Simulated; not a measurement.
# In2Hg: a trial structure relaxed, part 2 of 2

Aim: relax In2Hg from this start, TbCd2 type (P6/mmm, No. 191), and see where it ends.

DFT PBE, scalar-relativistic, plane waves, PAW. Earlier steps stand in the parts before.

### Step 4. Full relaxation

input.yaml reads:

```yaml
crystal:
  lattice:
    - [5.2795223926, 0.0, 0.0]
    - [-2.6397611963, 4.5722005119, 0.0]
    - [0.0, 0.0, 3.4139171261]
  atoms:
    - { symbol: In, position: [0.3333333333, 0.6666666667, 0.5] }
    - { symbol: In, position: [0.6666666667, 0.3333333333, 0.5] }
    - { symbol: Hg, position: [0.0, 0.0, 0.0] }
basis:
  ecutwfc: 420
kpoints:
  mp_grid: { grid: [12, 12, 14] }
hamiltonian:
  xc: pbe
scf:
  occupations: { method: gaussian, width: 0.1 }
output:
  forces: true
  stress: true
  eigenvalues: true
relax:
  adjacent_minimum: "off"
  f_tol: 0.01
  max_steps: 80
  cell: { stress_tol: 0.05 }
```

Command:

```console
$ dft run input.yaml --threads 1 --pin off --max-ram 2560MiB --backend cpu --events-out ev --progress --plain --runs-dir out
```

What it wrote:

```text
Warning: RAYON_NUM_THREADS=1 ignored (pool sized by the plan → 1); use --threads N
Engine: dft, aarch64-unknown-linux-gnu
Pseudopotentials: kind: paw
Pseudopotential: In, paw, valence charge 13, recommended cutoff 420 eV (normal), In.paw
Pseudopotential: Hg, paw, valence charge 20, recommended cutoff 420 eV (normal), Hg.paw
Functional definition: PBE
  parameter kappa = 0.804
  parameter beta = 0.06672455060314922
  exchange = pbe_x(kappa = kappa, mu = beta*pi^2/3)
  correlation = pbe_c(beta = beta)
Crystal: 3 atoms, lattice volume = 82.409 Å³
Basis set: ecut = 420 eV, 1613 PW (Γ), exchange–correlation on 72×72×48 points (8 copies of the dense FFT grid, shifted against one another)
Bands: 28, of which v1, the nominal top of the filled ones, is band 23 counted from 1 (22 counted from 0)
Symmetry: 24 space group operations
Space group: P6/mmm (ITA 191), of the structure as read, at distance tolerance 4.4e-5 Å
k-points: 152 of 2016
Non-local potential: In, projectors of the file, l = 0: 2, l = 1: 2, l = 2: 2, l = 3: 2
Non-local potential: Hg, projectors of the file, l = 0: 3, l = 1: 2, l = 2: 2, l = 3: 1
PAW form: soft (Blöchl's): semilocal exchange-correlation on the pseudo side does not see the compensation charge
PAW one-centre angular grid: In, 590 points (default); XC on 64 Gauss nodes
PAW one-centre angular grid: Hg, 590 points (default); XC on 64 Gauss nodes
Initial density: superposition of atomic densities (neutral atoms: chi_scale 0, normalization atom), corrected by the library's trained network
Initial wavefunctions: pseudopotential atomic-orbital guess
Functional: x = pbe(κ = 0.804, μ = 0.2195149727645171), c = pbe(β = 0.06672455060314922)
SCF iter   1: F=—  HF=-25008.999975 eV  |F-HF|=—  |Δ(HF+E_count)|=         —  Δρ=8.86e-4  dr2=4.93e-4  ethr=1.77e-3  ⟨swp⟩=6.0  Hψ=17061  notcnv=0
preconditioner: auto → Kerker (q_TF=auto, 2.476 Å⁻¹)  [metal: Δε(μ)=0.015 eV  Ē_g=13.541 eV  σ=0.100 eV  W_gap=0.09  n_scr=26 (ndim 8)  ℏωp=25.2 eV  f_vac=0.000  D(μ)=1.38/eV (n_scr^D=6)]
SCF iter   2: F=—  HF=-25009.000782 eV  |F-HF|=—  |Δ(HF+E_count)|=   8.07e-4  Δρ=5.98e-4  dr2=2.45e-4  ethr=1.07e-6  ⟨swp⟩=3.0  Hψ=9834  notcnv=0
SCF iter   3: F=—  HF=-25009.000911 eV  |F-HF|=—  |Δ(HF+E_count)|=   1.29e-4  Δρ=1.13e-4  dr2=1.86e-5  ethr=5.32e-7  ⟨swp⟩=2.0  Hψ=5223  notcnv=0
SCF iter   4: F=—  HF=-25009.000921 eV  |F-HF|=—  |Δ(HF+E_count)|=   1.03e-5  Δρ=5.28e-5  dr2=2.95e-6  ethr=4.05e-8  ⟨swp⟩=2.0  Hψ=5444  notcnv=0
SCF iter   5: F=—  HF=-25009.000922 eV  |F-HF|=—  |Δ(HF+E_count)|=   3.15e-7  Δρ=2.03e-5  dr2=3.79e-7  ethr=6.42e-9  ⟨swp⟩=2.0  Hψ=7501  notcnv=0
SCF iter   6: F=-25009.000921 eV  HF=-25009.000921 eV  |F-HF|=1.06e-8  |Δ(HF+E_count)|=   3.99e-8  Δρ=6.15e-6  dr2=5.70e-8  ethr=2.17e-10  ⟨swp⟩=6.3  Hψ=16235  notcnv=0
SCF 1 converged in 6 iterations: F = -25009.000921 eV  dr2 = 5.70e-8
relax step   1: F+E_penalty+E_count = -25009.00092145 eV  Δ(F+E_penalty+E_count) = +0.000e0 eV  max|allowed force component| = 7.401e-17 eV/Å  Δτ_max = 0.0000 Å  P = +0.316 GPa  Ω = 82.409 Å³  (6 SCF iters, dr2 threshold 1.00e-7 eV, accepted)
Crystal: 3 atoms, lattice volume = 82.903 Å³
Initial density: handed on by an earlier stage of this run
Initial wavefunctions: those handed on with the density
iter 1 solved again at ethr=1.59e-6 eV; its pass at ethr=3.10e-3 eV (dr2=7.32e-4 eV) is discarded
SCF iter   1: F=—  HF=-25009.011200 eV  |F-HF|=—  |Δ(HF+E_count)|=         —  Δρ=7.07e-4  dr2=7.27e-4  ethr=1.59e-6  ⟨swp⟩=2.4  Hψ=24059  notcnv=0
preconditioner: auto → Kerker (q_TF=auto, 2.473 Å⁻¹)  [metal: Δε(μ)=0.029 eV  Ē_g=13.532 eV  σ=0.100 eV  W_gap=0.16  n_scr=26 (ndim 8)  ℏωp=25.1 eV  f_vac=0.000  D(μ)=1.24/eV (n_scr^D=6)]
SCF iter   2: F=—  HF=-25009.011089 eV  |F-HF|=—  |Δ(HF+E_count)|=   1.12e-4  Δρ=4.77e-4  dr2=3.49e-4  ethr=1.58e-6  ⟨swp⟩=1.0  Hψ=4256  notcnv=0
SCF iter   3: F=—  HF=-25009.010992 eV  |F-HF|=—  |Δ(HF+E_count)|=   9.67e-5  Δρ=7.80e-5  dr2=9.27e-6  ethr=7.59e-7  ⟨swp⟩=2.1  Hψ=5399  notcnv=0
SCF iter   4: F=—  HF=-25009.010991 eV  |F-HF|=—  |Δ(HF+E_count)|=   1.45e-6  Δρ=2.65e-5  dr2=7.87e-7  ethr=2.02e-8  ⟨swp⟩=2.2  Hψ=6704  notcnv=0
SCF iter   5: F=-25009.010991 eV  HF=-25009.010991 eV  |F-HF|=2.01e-8  |Δ(HF+E_count)|=   1.03e-7  Δρ=7.50e-6  dr2=8.10e-8  ethr=6.52e-10  ⟨swp⟩=5.4  Hψ=17264  notcnv=0
SCF 2 converged in 5 iterations: F = -25009.010991 eV  dr2 = 8.10e-8
relax step   2: F+E_penalty+E_count = -25009.01099081 eV  Δ(F+E_penalty+E_count) = -1.007e-2 eV  max|allowed force component| = 5.551e-17 eV/Å  Δτ_max = 0.0000 Å  P = +0.020 GPa  Ω = 82.903 Å³  energy of the carried Pulay correction = -1.241e-4 eV  (5 SCF iters, dr2 threshold 3.00e-7 eV, accepted)
Crystal: 3 atoms, lattice volume = 82.448 Å³
Basis set: ecut = 420 eV, 1625 PW (Γ), exchange–correlation on 72×72×48 points (8 copies of the dense FFT grid, shifted against one another)
iter 1 solved again at ethr=7.50e-6 eV; its pass at ethr=3.10e-3 eV (dr2=3.45e-3 eV) is discarded
SCF iter   1: F=—  HF=-25009.021016 eV  |F-HF|=—  |Δ(HF+E_count)|=         —  Δρ=1.44e-3  dr2=3.48e-3  ethr=7.50e-6  ⟨swp⟩=2.3  Hψ=24613  notcnv=0
preconditioner: auto → Kerker (q_TF=auto, 2.475 Å⁻¹)  [metal: Δε(μ)=0.018 eV  Ē_g=13.552 eV  σ=0.100 eV  W_gap=0.10  n_scr=26 (ndim 8)  ℏωp=25.2 eV  f_vac=0.000  D(μ)=1.51/eV (n_scr^D=6)]
SCF iter   2: F=—  HF=-25009.020524 eV  |F-HF|=—  |Δ(HF+E_count)|=   4.92e-4  Δρ=9.93e-4  dr2=1.75e-3  ethr=7.50e-6  ⟨swp⟩=1.0  Hψ=4256  notcnv=0
SCF iter   3: F=—  HF=-25009.020021 eV  |F-HF|=—  |Δ(HF+E_count)|=   5.03e-4  Δρ=1.78e-4  dr2=6.41e-5  ethr=3.80e-6  ⟨swp⟩=2.0  Hψ=4940  notcnv=0
SCF iter   4: F=—  HF=-25009.020001 eV  |F-HF|=—  |Δ(HF+E_count)|=   1.99e-5  Δρ=6.24e-5  dr2=4.48e-6  ethr=1.39e-7  ⟨swp⟩=2.0  Hψ=4993  notcnv=0
SCF iter   5: F=—  HF=-25009.020001 eV  |F-HF|=—  |Δ(HF+E_count)|=   3.00e-7  Δρ=2.16e-5  dr2=6.18e-7  ethr=9.73e-9  ⟨swp⟩=2.0  Hψ=6967  notcnv=0
SCF iter   6: F=-25009.020001 eV  HF=-25009.020001 eV  |F-HF|=1.18e-8  |Δ(HF+E_count)|=   3.50e-8  Δρ=4.97e-6  dr2=3.73e-8  ethr=6.52e-10  ⟨swp⟩=6.0  Hψ=17357  notcnv=0
SCF 3 converged in 6 iterations: F = -25009.020001 eV  dr2 = 3.73e-8
relax step   3: F+E_penalty+E_count = -25009.02000131 eV  Δ(F+E_penalty+E_count) = -9.010e-3 eV  max|allowed force component| = 9.686e-17 eV/Å  Δτ_max = 0.0000 Å  P = +0.076 GPa  Ω = 82.448 Å³  energy of the carried Pulay correction = +8.655e-6 eV  (6 SCF iters, dr2 threshold 3.00e-7 eV, accepted)
[... 10 lines left out ...]
relax step   4: F+E_penalty+E_count = -25009.02245304 eV  Δ(F+E_penalty+E_count) = -2.452e-3 eV  max|allowed force component| = 1.110e-16 eV/Å  Δτ_max = 0.0000 Å  P = +0.071 GPa  Ω = 82.406 Å³  energy of the carried Pulay correction = +2.734e-5 eV  (5 SCF iters, dr2 threshold 1.06e-7 eV, accepted)
[... 10 lines left out ...]
relax step   5: F+E_penalty+E_count = -25009.02094677 eV  Δ(F+E_penalty+E_count) = +1.506e-3 eV  max|allowed force component| = 3.392e-17 eV/Å  Δτ_max = 0.0000 Å  P = +0.059 GPa  Ω = 82.453 Å³  energy of the carried Pulay correction = +2.604e-5 eV  (6 SCF iters, dr2 threshold 5.68e-8 eV, rejected (line search))
[... 13 lines left out ...]
relax step   6: F+E_penalty+E_count = -25009.02305563 eV  Δ(F+E_penalty+E_count) = -6.026e-4 eV  max|allowed force component| = 6.168e-17 eV/Å  Δτ_max = 0.0000 Å  P = -0.027 GPa  Ω = 82.645 Å³  energy of the carried Pulay correction = -3.328e-5 eV  (9 SCF iters, accepted)
[... 11 lines left out ...]
relax step   7: F+E_penalty+E_count = -25009.02261551 eV  Δ(F+E_penalty+E_count) = +4.401e-4 eV  max|allowed force component| = 2.159e-17 eV/Å  Δτ_max = 0.0000 Å  P = -0.010 GPa  Ω = 82.593 Å³  energy of the carried Pulay correction = -1.359e-5 eV  (6 SCF iters, dr2 threshold 4.77e-8 eV, rejected (line search))
[... 12 lines left out ...]
relax step   8: F+E_penalty+E_count = -25009.02336130 eV  Δ(F+E_penalty+E_count) = -3.057e-4 eV  max|allowed force component| = 9.657e-17 eV/Å  Δτ_max = 0.0000 Å  P = -0.002 GPa  Ω = 82.564 Å³  energy of the carried Pulay correction = -9.795e-6 eV  (8 SCF iters, accepted)
Basis set: ecut = 420 eV, 1601 PW (Γ), exchange–correlation on 80×80×48 points (8 copies of the dense FFT grid, shifted against one another)
Initial wavefunctions: pseudopotential atomic-orbital guess (no wavefunctions were taken with the density)
iter 1 solved again at ethr=1.93e-8 eV; its pass at ethr=3.10e-3 eV (dr2=8.89e-6 eV) is discarded
SCF iter   1: F=—  HF=-25009.023061 eV  |F-HF|=—  |Δ(HF+E_count)|=         —  Δρ=2.32e-4  dr2=2.36e-6  ethr=1.93e-8  ⟨swp⟩=4.0  Hψ=29355  notcnv=0
preconditioner: auto → Kerker (q_TF=auto, 2.475 Å⁻¹)  [metal: Δε(μ)=0.020 eV  Ē_g=13.559 eV  σ=0.100 eV  W_gap=0.11  n_scr=26 (ndim 8)  ℏωp=25.2 eV  f_vac=0.000  D(μ)=1.46/eV (n_scr^D=6)]
SCF iter   2: F=—  HF=-25009.023268 eV  |F-HF|=—  |Δ(HF+E_count)|=   2.07e-4  Δρ=1.19e-4  dr2=6.48e-7  ethr=5.12e-9  ⟨swp⟩=1.5  Hψ=4970  notcnv=0
SCF iter   3: F=—  HF=-25009.023339 eV  |F-HF|=—  |Δ(HF+E_count)|=   7.02e-5  Δρ=2.47e-6  dr2=1.28e-9  ethr=1.41e-9  ⟨swp⟩=2.0  Hψ=6628  notcnv=0
SCF iter   4: F=—  HF=-25009.023339 eV  |F-HF|=—  |Δ(HF+E_count)|=   1.09e-8  Δρ=5.39e-7  dr2=1.22e-10  ethr=1.00e-12  ⟨swp⟩=7.6  Hψ=23687  notcnv=0
SCF iter   5: F=-25009.023339 eV  HF=-25009.023339 eV  |F-HF|=3.64e-12  |Δ(HF+E_count)|=  2.91e-10  Δρ=1.14e-7  dr2=1.30e-11  ethr=1.00e-12  ⟨swp⟩=5.8  Hψ=18436  notcnv=0
SCF 9 converged in 5 iterations: F = -25009.023339 eV  dr2 = 1.30e-11
relax step   9: F+E_penalty+E_count = -25009.02333866 eV  Δ(F+E_penalty+E_count) = +2.265e-5 eV  max|allowed force component| = 9.657e-17 eV/Å  Δτ_max = 0.0000 Å  P = -0.012 GPa  Ω = 82.564 Å³  stress off target by 2.88e-2 GPa  SCF on the basis re-selected at this cell (its energy is not comparable with the rows above)  (5 SCF iters)
basis re-selected at this cell: Δ(F+E_penalty+E_count) = +2.265e-5 eV, ΔP = -0.010 GPa vs the last step (what re-selecting the basis moved, of the pressure what is left beyond the Pulay correction that the steps carried, after the strain that the cell walked since its last selection, with what the two solves' SCF thresholds leave and, on support functions, any second-order correction that the steps lacked; it is no measure of the basis error at this ecutwfc). The dense FFT grid was sized anew with the basis: this SCF ran on 40×40×24 points, the steps before it on 36×36×24, so part of this shift can come from that change (see relax.cell in the input reference). This SCF's stress stands 2.88e-2 GPa from its target on what of the cell is left free (relax.cell.stress_tol is 5.00e-2 GPa) and its largest allowed force component is 9.66e-17 eV/Å (relax.f_tol is 1.00e-2 eV/Å): within both
SCF converged after 5 iterations
Free energy (F): -25009.023339 eV
Harris-Foulkes:  -25009.023339 eV  (|F-HF|=3.64e-12)
Internal energy: -25009.016063 eV  (E = F + TS)
E sigma→0 (E₀):  -25009.019701 eV
Entropy (-TS):   -0.007275 eV (-2.425 meV/atom)
Fermi energy:    10.441375 eV
--- Per-component energies (eV) ---
  E_band       = -513.993983
  E_kinetic    = 1085.457002
  E_local      = -5175.267170  (includes V_loc(G=0)·N_el)
  E_nonlocal   = 804.175322
  E_hartree    = 2136.538585
  E_xc         = -652.071168
  E_vxc        = -461.635545  (∫ρ·V_xc dr)
  E_paw        = -18248.573787  (= ΣΔE_a)
  E_vpaw       = -1039.801741  (= ΣTr[D̂ρ^β])
  E_aug_tail   = 0.000987  (compensation charges beyond the density's cutoff)
  E_ewald      = -4959.275836
  E_smearing   = -0.007275  (= −TS)
  E_closure    = -0.000000  (closes the sum)
  Σ components = -25009.023339   (vs F -25009.023339, Δ=0.00e0)
--- Forces (eV/Å), atoms counted from 1 ---
  atom   1  In     0.00000000    -0.00000000    -0.00000000
  atom   2  In    -0.00000000     0.00000000     0.00000000
  atom   3  Hg    -0.00000000     0.00000000     0.00000000
  max |Σ_I F_I| component: 9.25e-18 eV/Å
--- Stress (GPa, compression-positive) ---
       -0.003271      -0.000000       0.000000
       -0.000000      -0.003271       0.000000
        0.000000       0.000000      -0.028813
  P = ⅓ Tr σ = -0.0118 GPa (-0.118 kbar)
--- Band table (eV; the first three rows and the last of 152) ---
  k-point 0: bands = ["-104.2536", "-52.6938", "-52.6938", "-52.6869", "-4.4149", "-4.2469", "-4.1761", "-4.1761", "-4.0522", "-4.0522", "-4.0435", "-4.0435", "-3.9442", "-3.9442", "1.5605", "3.1565", "3.6936", "3.6936", "4.1885", "4.1885", "7.5285", "8.2933", "9.9883", "9.9883", "10.4651", "10.4651", "16.6733", "20.3241"]
  k-point 1: bands = ["-104.2536", "-52.6937", "-52.6937", "-52.6879", "-4.3958", "-4.2246", "-4.1752", "-4.1752", "-4.0534", "-4.0534", "-4.0514", "-4.0514", "-3.9515", "-3.9515", "1.6428", "3.2167", "3.7053", "3.7053", "4.1508", "4.1508", "7.5991", "8.3356", "10.0531", "10.0531", "10.5755", "10.5755", "15.7455", "20.9280"]
  k-point 2: bands = ["-104.2536", "-52.6935", "-52.6935", "-52.6908", "-4.3424", "-4.1727", "-4.1727", "-4.1621", "-4.0806", "-4.0806", "-4.0491", "-4.0491", "-3.9716", "-3.9716", "1.8882", "3.3889", "3.7376", "3.7376", "4.0487", "4.0487", "7.8134", "8.4628", "10.2443", "10.2443", "10.8973", "10.8973", "14.1036", "19.2566"]
  k-point 151: bands = ["-104.2532", "-52.7077", "-52.6923", "-52.6923", "-4.2831", "-4.2665", "-4.1676", "-4.1676", "-4.1448", "-4.1448", "-4.0690", "-3.8834", "-3.8498", "-3.8498", "3.3827", "3.3827", "3.8924", "3.8924", "4.3369", "7.4974", "7.4974", "8.7455", "8.9090", "8.9722", "8.9722", "14.7479", "15.6046", "15.6046"]
--- Relaxed structure (8 steps of the walk, 6 accepted, 1 SCFs on fresh bases) ---
  F+E_penalty+E_count = -25009.02333866 eV   max|allowed force component| = 9.657e-17 eV/Å   (the final SCF, on the basis selected at the relaxed cell)
  cell:  # Å, volume = 82.5644 Å³
    - [5.465326988226872, 3.7579721623449075e-33, -2.0834353438906994e-33]
    - [-2.732663494113436, 4.733112011793167, -5.771006622169358e-34]
    - [-1.0450394375147437e-33, -1.2087203132700647e-33, 3.19175807196633]
  atoms:
    - { symbol: In, position: [0.33333333333333326, 0.6666666666666665, 0.49999999999999994] }
    - { symbol: In, position: [0.6666666666666665, 0.33333333333333326, 0.49999999999999994] }
    - { symbol: Hg, position: [-4.546689620882344e-34, 2.0125244433093122e-34, 3.378968343396011e-36] }
```

Run time: 3 min. Hardware: 1 thread of Arm Neoverse V1, shared host; peak memory 0.55 GiB.

The steps of the relaxation:

```
step  energy from step 1 (eV/cell)  largest force component (eV/Å)  pressure (GPa)  volume (Å³)
   1                        0.0000                          0.0000            0.32        82.41
   2                       -0.0101                          0.0000            0.02        82.90
   3                       -0.0191                          0.0000            0.08        82.45
   4                       -0.0215                          0.0000            0.07        82.41
   5                       -0.0200                          0.0000            0.06        82.45
   6                       -0.0221                          0.0000           -0.03        82.64
   7                       -0.0217                          0.0000           -0.01        82.59
   8                       -0.0224                          0.0000            0.00        82.56
   9                       -0.0224                          0.0000           -0.01        82.56
```

Step 1 is the start. Step 9 repeats the geometry before it on a plane-wave basis chosen anew for that cell, so its energy need not be comparable with the rows above. Steps 5, 7 were tried and not accepted.

|  | before | after | change |
| --- | --- | --- | --- |
| a (Å) | 5.280 | 5.465 | +3.5 % |
| b (Å) | 5.280 | 5.465 | +3.5 % |
| c (Å) | 3.414 | 3.192 | -6.5 % |
| volume (Å³/atom) | 27.47 | 27.52 | +0.2 % |
| shortest distance (Å) | 3.048 | 3.155 | +3.5 % |
| space group (0.01 Å) | P6/mmm | P6/mmm | same |

The run keeps the 24 symmetry operations of the start, so it could not have lowered the symmetry.

### Step 5. Changed: ecutwfc 51.4 Ry, mp_grid.shift [0.5, 0.5, 0.5], occupations.width 0.15

input.yaml reads:

```yaml
crystal:
  lattice:
    - [5.4653269882, 0.0, 0.0]
    - [-2.7326634941, 4.7331120118, 0.0]
    - [0.0, 0.0, 3.191758072]
  atoms:
    - { symbol: In, position: [0.3333333333, 0.6666666667, 0.5] }
    - { symbol: In, position: [0.6666666667, 0.3333333333, 0.5] }
    - { symbol: Hg, position: [0.0, 0.0, 0.0] }
basis:
  ecutwfc: "51.4 Ry"
kpoints:
  mp_grid: { grid: [12, 12, 14], shift: [0.5, 0.5, 0.5] }
hamiltonian:
  xc: pbe
scf:
  occupations: { method: gaussian, width: 0.15 }
output:
  forces: true
  eigenvalues: true
  stress: true
```

Command:

```console
$ dft run input.yaml --threads 1 --pin off --max-ram 2560MiB --backend cpu --events-out ev --progress --plain --runs-dir out
```

What it wrote, shortened:

```text
Warning: crystal.symmetry: narrowed to the stabiliser of the k-point mesh — unitary ops 24 → 8; excluded 16 operations that carry a point of the 12×12×14 mesh (shift [0.5, 0.5, 0.5]) off the mesh (the run samples exactly the mesh kpoints.mp_grid names, as under crystal.symmetry.detect: [...]
Warning: RAYON_NUM_THREADS=1 ignored (pool sized by the plan → 1); use --threads N
[...]
[... 4 set-up lines as earlier in the session ...]
[...]
Crystal: 3 atoms, lattice volume = 82.564 Å³
Basis set: ecut = 699.3326265218916 eV, 3487 PW (Γ), exchange–correlation on 96×96×60 points (8 copies of the dense FFT grid, shifted against one another)
Bands: 28, of which v1, the nominal top of the filled ones, is band 23 counted from 1 (22 counted from 0)
Symmetry: 8 space group operations
k-points: 294 of 2016
[...]
SCF iter   1: F=—  HF=-25009.027885 eV  |F-HF|=—  |Δ(HF+E_count)|=         —  Δρ=1.02e-3  dr2=5.35e-4  ethr=1.77e-3  ⟨swp⟩=6.0  Hψ=33559  notcnv=0
[...]
SCF iter   6: F=-25009.028850 eV  HF=-25009.028850 eV  |F-HF|=1.15e-8  |Δ(HF+E_count)|=   9.54e-9  Δρ=4.93e-6  dr2=4.04e-8  ethr=2.17e-10  ⟨swp⟩=7.1  Hψ=33047  notcnv=0
[...]
SCF converged after 6 iterations
Free energy (F): -25009.028850 eV
[...]
E sigma→0 (E₀):  -25009.020679 eV
Entropy (-TS):   -0.016342 eV (-5.447 meV/atom)
Fermi energy:    10.435649 eV
[...]
--- Forces (eV/Å), atoms counted from 1 ---
  atom   1  In    -0.00097071     0.00056044     0.00000000
  atom   2  In     0.00097071    -0.00056044     0.00000000
  atom   3  Hg    -0.00000000     0.00000000     0.00000000
[...]
--- Stress (GPa, compression-positive) ---
       -0.062411      -0.065719       0.000000
       -0.065719      -0.138296       0.000000
        0.000000       0.000000       0.281347
  P = ⅓ Tr σ = 0.0269 GPa (0.269 kbar)
--- Band table (eV; the first three rows and the last of 294) ---
  k-point 0: bands = ["-104.2525", "-52.6908", "-52.6905", "-52.6820", "-4.4133", "-4.2520", "-4.1865", "-4.1778", "-4.0511", "-4.0498", "-4.0493", "-4.0457", "-3.9509", "-3.9495", "1.6186", "3.1796", "3.6912", "3.7066", "4.1849", "4.1856", "7.4064", "8.0935", "9.7325", "9.7737", [...]
[...]
```

It took 69 s on 1 thread of Arm Neoverse V1, shared host; peak memory 1.1 GiB.

| run | ending | energy change | pressure (GPa) | gap (eV) | force (eV/Å) | cycles | time |
| --- | --- | --- | --- | --- | --- | --- | --- |
| step 4 | converged | 0 | 0.0 | 0.00 | 0.00 | - | 3 min |
| variant | converged | -0.3 meV/atom (σ→0) | 0.0 | 0.00 | 0.00 | 6 | 69 s |

Changing the cutoff, k-point mesh and smearing leaves the energy as it was (-0.3 meV/atom).

### Step 6. Results

The summary covers parts 1 to 2. Changes of volume or cell count from the first structure of part 1.

Formation energies count from the elements, computed with the same settings in runs not shown here.

```
                          quantity                                                                       value
                              cell  a = 5.465 Å, b = 5.465 Å, c = 3.192 Å, α = 90.00°, β = 90.00°, γ = 120.00°
                       space group                                                            P6/mmm (No. 191)
                            volume                                                               27.52 Å³/atom
                   gap on the mesh                                                                none (metal)
formation energy from the elements                                                              +0.038 eV/atom
```

The space group stayed P6/mmm, and from the first guess the volume went from 22.68 to 27.52 Å³/atom. The formation energy of +0.04 eV/atom is positive, so the elements lie lower than this structure; another structure of the compound can lie lower. Spin-orbit coupling is left out for Hg.
